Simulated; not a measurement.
# ZrAs: the cost of one run

Program: an electronic-structure code. Level of theory: DFT PBE, scalar-relativistic, plane waves, PAW. These are calculated values, not measurements.

1 further run of the same task is left out (it didn't finish).

### Step 1. The system as given

The structure is orthorhombic, space group Cmmm (No. 65). The conventional cell has a = 3.485 Å, b = 4.747 Å, c = 4.766 Å, α = 90.00°, β = 90.00°, γ = 90.00°. Around Zr (site symmetry mmm) lie 6 Zr at 2.94 to 3.48 Å and 8 As at 2.95 to 3.36 Å. As (site symmetry mmm) has 6 As at 2.94 to 3.48 Å and 8 Zr at 2.95 to 3.36 Å as nearest neighbours.

Coordinates:

```xyz
2
Lattice="1.7423 -2.3737 0.0000 1.7423 2.3737 0.0000 0.0000 0.0000 4.7660" Properties=species:S:1:pos:R:3 pbc="T T T"
Zr    1.7423    0.0000    2.3830
As    0.0000    0.0000    0.0000
```

The cell is invented: species swapped into a database cell of VFe (Cmmm, No. 65), with Zr on the V sites and As on the Fe sites. Lengths come from tabulated atomic sizes and are only a guess.

### Step 2. The guess as it stands, on a coarse mesh

input.yaml reads:

```yaml
crystal:
  lattice:
    - [1.74233867, -2.37374408, 0.0]
    - [1.74233867, 2.37374408, 0.0]
    - [0.0, 0.0, 4.7659926]
  atoms:
    - { symbol: Zr, position: [0.5, 0.5, 0.5] }
    - { symbol: As, position: [0.0, 0.0, 0.0] }
basis:
  ecutwfc: 420
kpoints:
  mp_grid: { grid: [6, 6, 4] }
hamiltonian:
  xc: pbe
scf:
  occupations: { method: gaussian, width: 0.1 }
  lower_state_search: "off"
output:
  forces: true
  stress: true
  eigenvalues: true
```

Run with:

```
$ dft run input.yaml --threads 1 --pin off --max-ram 2048MiB --backend cpu --events-out ev --progress --plain --runs-dir out
```

**Question.** How long does this run take on 1 thread of Arm Neoverse V2, shared host, and how much memory does it need?

About 1.7 s, with a peak of 0.31 GiB.
